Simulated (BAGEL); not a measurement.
# C2H7BF− (SMILES CC[BH2-]F): HF/STO-3G (density fitting with qzvpp-jkfit)

What is the vertical ionisation energy of C2H7BF− at HF/STO-3G (density fitting with qzvpp-jkfit)? 

Program for the calculation: BAGEL 1.2.2.

2 further runs of the same task are left out: 1 that didn't finish, 1 set aside as unsound or not needed.

### Step 1. The system as given

The species is C2H7BF− (11 atoms), meant as a singlet with charge -1. SMILES: `CC[BH2-]F`. Geometry: relaxed at GFN2-xTB. This is one conformer, not always the lowest.

Bond lengths: C1–C2 1.525 Å, C2–B3 1.653 Å, B3–F4 1.451 Å, C1–H5 1.090 Å, C1–H6 1.099 Å, C1–H7 1.089 Å, C2–H8 1.097 Å, C2–H9 1.099 Å, B3–H10 1.225 Å, B3–H11 1.226 Å. Some angles: C1–C2–B3 113.7°, C2–B3–F4 109.2°, C1–C2–H8 108.2°, C1–C2–H9 108.7°, B3–C2–H8 110.0°, B3–C2–H9 109.6°, C2–C1–H5 110.1°, C2–C1–H6 112.8°, C2–C1–H7 109.7°, C2–B3–H10 111.3°.

### Step 2. The energy at HF/STO-3G (density fitting with qzvpp-jkfit)

File hf.json:

```json
{ "bagel": [

{
  "title": "molecule",
  "basis": "sto-3g",
  "df_basis": "qzvpp-jkfit",
  "angstrom": true,
  "geometry": [
    { "atom": "C", "xyz": [       0.096000,       1.284030,      -0.357060 ] },
    { "atom": "C", "xyz": [       0.278830,      -0.218050,      -0.545740 ] },
    { "atom": "B", "xyz": [      -0.225140,      -1.115610,       0.748240 ] },
    { "atom": "F", "xyz": [      -1.659860,      -0.967280,       0.902980 ] },
    { "atom": "H", "xyz": [       0.671580,       1.627040,       0.503160 ] },
    { "atom": "H", "xyz": [       0.413920,       1.865690,      -1.234170 ] },
    { "atom": "H", "xyz": [      -0.953120,       1.504460,      -0.165310 ] },
    { "atom": "H", "xyz": [      -0.267490,      -0.519460,      -1.447760 ] },
    { "atom": "H", "xyz": [       1.340010,      -0.421220,      -0.744590 ] },
    { "atom": "H", "xyz": [       0.302070,      -0.735300,       1.786050 ] },
    { "atom": "H", "xyz": [       0.003190,      -2.304290,       0.554200 ] }
  ]
},

{
  "title": "hf",
  "charge": -1
},

{
  "title": "print",
  "file": "orbitals.molden",
  "orbitals": true
}

]}
```

On the command line:

```sh
$ BAGEL_NUM_THREADS=1 BAGEL hf.json > hf.out
```

Log:

```text
* using 1 threads per process

  ===============================================================
  ===============================================================

  *** Geometry ***

  { "atom" : "C", "xyz" : [      0.181414,      2.426465,     -0.674746 ] },
  { "atom" : "C", "xyz" : [      0.526912,     -0.412055,     -1.031299 ] },
  { "atom" : "B", "xyz" : [     -0.425453,     -2.108197,      1.413969 ] },
  { "atom" : "F", "xyz" : [     -3.136681,     -1.827894,      1.706385 ] },
  { "atom" : "H", "xyz" : [      1.269102,      3.074660,      0.950835 ] },
  { "atom" : "H", "xyz" : [      0.782195,      3.525643,     -2.332243 ] },
  { "atom" : "H", "xyz" : [     -1.801136,      2.843017,     -0.312391 ] },
  { "atom" : "H", "xyz" : [     -0.505483,     -0.981637,     -2.735870 ] },
  { "atom" : "H", "xyz" : [      2.532252,     -0.795990,     -1.407071 ] },
  { "atom" : "H", "xyz" : [      0.570830,     -1.389516,      3.375145 ] },
  { "atom" : "H", "xyz" : [      0.006028,     -4.354477,      1.047286 ] },

  Number of auxiliary basis functions:      428

  Since a DF basis is specified, we compute 2- and 3-index integrals:
    o Being stored without compression. Storage requirement is 0.002 GB

  Number of basis functions:       27
  Number of electrons      :       33

    * METHOD: MOLECULE                             0.11

  *** RHF ***

  === Nuclear Repulsion ===
   116.5766876055

      * DIIS with orbital gradients will be used.

  === RHF iteration (sto-3g) ===
      0       -201.15799337          0.01428880           0.01
      1       -201.21816506          0.00295575           0.01
      2       -201.22140395          0.00070070           0.01
      3       -201.22159412          0.00012754           0.01
      4       -201.22160069          0.00002378           0.01
      5       -201.22160089          0.00000304           0.01
      6       -201.22160089          0.00000049           0.01
      7       -201.22160089          0.00000012           0.01
      8       -201.22160089          0.00000003           0.01
      9       -201.22160089          0.00000001           0.01
    * SCF iteration converged.

    * Permanent dipole moment:
           (   -0.031593,    -1.341456,     0.872437) a.u.

    * METHOD: HF                                   0.15

    * METHOD: PRINT                                0.00

  ===============================================================
```

It took 0.42 s on 1 thread of Arm Neoverse V2, shared host.

### Step 3. Doublet neutral C2H7BF at the same level

File calc.json:

```json
{ "bagel": [

{
  "title": "molecule",
  "basis": "sto-3g",
  "df_basis": "qzvpp-jkfit",
  "angstrom": true,
  "geometry": [
    { "atom": "C", "xyz": [       0.096000,       1.284030,      -0.357060 ] },
    { "atom": "C", "xyz": [       0.278830,      -0.218050,      -0.545740 ] },
    { "atom": "B", "xyz": [      -0.225140,      -1.115610,       0.748240 ] },
    { "atom": "F", "xyz": [      -1.659860,      -0.967280,       0.902980 ] },
    { "atom": "H", "xyz": [       0.671580,       1.627040,       0.503160 ] },
    { "atom": "H", "xyz": [       0.413920,       1.865690,      -1.234170 ] },
    { "atom": "H", "xyz": [      -0.953120,       1.504460,      -0.165310 ] },
    { "atom": "H", "xyz": [      -0.267490,      -0.519460,      -1.447760 ] },
    { "atom": "H", "xyz": [       1.340010,      -0.421220,      -0.744590 ] },
    { "atom": "H", "xyz": [       0.302070,      -0.735300,       1.786050 ] },
    { "atom": "H", "xyz": [       0.003190,      -2.304290,       0.554200 ] }
  ]
},

{
  "title": "uhf",
  "nopen": 1
},

{
  "title": "print",
  "file": "orbitals.molden",
  "orbitals": true
}

]}
```

On the command line:

```sh
$ BAGEL_NUM_THREADS=1 BAGEL calc.json > calc.out
```

Log:

```text
* using 1 threads per process

  ===============================================================
  ===============================================================

  *** Geometry ***

  { "atom" : "C", "xyz" : [      0.181414,      2.426465,     -0.674746 ] },
  { "atom" : "C", "xyz" : [      0.526912,     -0.412055,     -1.031299 ] },
  { "atom" : "B", "xyz" : [     -0.425453,     -2.108197,      1.413969 ] },
  { "atom" : "F", "xyz" : [     -3.136681,     -1.827894,      1.706385 ] },
  { "atom" : "H", "xyz" : [      1.269102,      3.074660,      0.950835 ] },
  { "atom" : "H", "xyz" : [      0.782195,      3.525643,     -2.332243 ] },
  { "atom" : "H", "xyz" : [     -1.801136,      2.843017,     -0.312391 ] },
  { "atom" : "H", "xyz" : [     -0.505483,     -0.981637,     -2.735870 ] },
  { "atom" : "H", "xyz" : [      2.532252,     -0.795990,     -1.407071 ] },
  { "atom" : "H", "xyz" : [      0.570830,     -1.389516,      3.375145 ] },
  { "atom" : "H", "xyz" : [      0.006028,     -4.354477,      1.047286 ] },

  Number of auxiliary basis functions:      428

  Since a DF basis is specified, we compute 2- and 3-index integrals:
    o Being stored without compression. Storage requirement is 0.002 GB

  Number of basis functions:       27
  Number of electrons      :       33

    * METHOD: MOLECULE                             0.11

  *** Open-shell HF ***

  === Nuclear Repulsion ===
   116.5766876055

      * DIIS with orbital gradients will be used.

  === UHF iteration (sto-3g) ===
      0       -201.08683076          0.03668582           0.02
      1       -201.18554584          0.01671543           0.02
      2       -201.20145191          0.00577995           0.02
      3       -201.20610203          0.00378098           0.02
      4       -201.20964778          0.00385442           0.02
      5       -201.20600366          0.00377469           0.02
      6       -201.18570659          0.00891104           0.02
      7       -201.20319017          0.00538214           0.02
      8       -201.21309713          0.00540739           0.02
      9       -201.20846358          0.00584336           0.02
     10       -201.21256248          0.00554636           0.02
     11       -201.21371411          0.00564262           0.02
     12       -201.19700174          0.00379059           0.02
     13       -201.18660112          0.00614085           0.02
     14       -201.21947604          0.00449787           0.02
     15       -201.22070741          0.00429339           0.02
     16       -201.21601383          0.00475963           0.02
     17       -201.21916237          0.00450200           0.02
     18       -201.23176585          0.00709742           0.02
     19       -201.21496145          0.00446332           0.02
     20       -201.21596871          0.00454633           0.02
     21       -201.22795959          0.00447591           0.02
     22       -201.23448714          0.00403053           0.02
     23       -201.23234375          0.00364060           0.02
     24       -201.23595664          0.00098649           0.02
     25       -201.23600430          0.00084184           0.02
     26       -201.23612541          0.00022948           0.02
     27       -201.23613382          0.00031529           0.02
     28       -201.23615327          0.00005652           0.02
     29       -201.23615597          0.00002160           0.02
     30       -201.23615737          0.00001686           0.02
     31       -201.23615793          0.00001621           0.02
     32       -201.23615827          0.00001604           0.02
     33       -201.23615830          0.00001607           0.02
     34       -201.23615839          0.00001606           0.02
     35       -201.23615818          0.00001602           0.02
     36       -201.23615802          0.00001601           0.02
     37       -201.23615729          0.00001602           0.02
     38       -201.23615734          0.00001602           0.02
     39       -201.23615034          0.00001656           0.02
     40       -201.23615184          0.00001552           0.02
     41       -201.23614198          0.00003188           0.02
     42       -201.23614493          0.00002586           0.02
     43       -201.23612419          0.00015187           0.02
     44       -201.23613306          0.00009324           0.02
     45       -201.23614199          0.00004069           0.02
     46       -201.23614275          0.00003294           0.02
     47       -201.23614749          0.00002239           0.02
     48       -201.23613930          0.00004050           0.02
     49       -201.23613351          0.00008484           0.02
     50       -201.23613147          0.00009858           0.02
     51       -201.23613918          0.00003695           0.02
     52       -201.23614291          0.00001617           0.02
     53       -201.23614398          0.00001487           0.02
     54       -201.23613686          0.00001201           0.02
     55       -201.23613434          0.00001299           0.02
     56       -201.23613381          0.00001258           0.02
     57       -201.23613148          0.00001395           0.02
     58       -201.23613051          0.00001283           0.02
     59       -201.23612892          0.00001136           0.02
     60       -201.23612287          0.00002177           0.02
     61       -201.23612310          0.00001304           0.02
     62       -201.23611091          0.00011580           0.02
     63       -201.23611589          0.00001630           0.02
     64       -201.23611288          0.00003370           0.02
     65       -201.23611330          0.00001171           0.02
     66       -201.23611281          0.00001863           0.02
     67       -201.23611319          0.00000439           0.02
     68       -201.23611207          0.00002825           0.02
     69       -201.23611175          0.00000265           0.02
     70       -201.23611116          0.00001516           0.02
     71       -201.23611117          0.00000326           0.02
     72       -201.23611118          0.00000209           0.02
     73       -201.23611118          0.00000085           0.02
     74       -201.23611118          0.00000078           0.02
     75       -201.23611118          0.00000018           0.02
     76       -201.23611118          0.00000009           0.02
     77       -201.23611118          0.00000006           0.02
     78       -201.23611118          0.00000005           0.02
     79       -201.23611118          0.00000005           0.02
     80       -201.23611118          0.00000004           0.02
     81       -201.23611118          0.00000003           0.02
     82       -201.23611118          0.00000003           0.02
     83       -201.23611118          0.00000003           0.02
     84       -201.23611118          0.00000002           0.02
     85       -201.23611118          0.00000002           0.02
     86       -201.23611118          0.00000001           0.02
    * SCF iteration converged.

    * S^2 (UHF) is 0.7563

    * Permanent dipole moment:
           (    0.949160,    -0.158402,    -0.050930) a.u.

    * METHOD: UHF                                  1.67

    * METHOD: PRINT                                0.00

  ===============================================================
```

It took 1.9 s on 1 thread of Arm Neoverse V2, shared host.

### Step 4. Outcome

Level: HF/STO-3G (density fitting with qzvpp-jkfit).

| quantity | value |
| --- | --- |
| singlet C2H7BF−: total energy | -201.22160 Eh |
| singlet C2H7BF−: HOMO energy | -1.24 eV |
| singlet C2H7BF−: LUMO energy | 23.05 eV |
| singlet C2H7BF−: HOMO–LUMO gap (to an unbound level, set by the basis) | 24.29 eV |
| doublet neutral C2H7BF: total energy | -201.23611 Eh |
| doublet neutral C2H7BF: dipole moment | 2.45 D |
| doublet neutral C2H7BF: ⟨S²⟩ | 0.756 |
| vertical detachment energy (to the doublet neutral) | -0.395 eV |

What this shows: The species is unbound against losing an electron at this level, by 0.39 eV (−9.1 kcal/mol); missing correlation or diffuse functions can give that sign where the real anion is bound. In a minimal basis such a difference can be off by several eV, whatever the method.
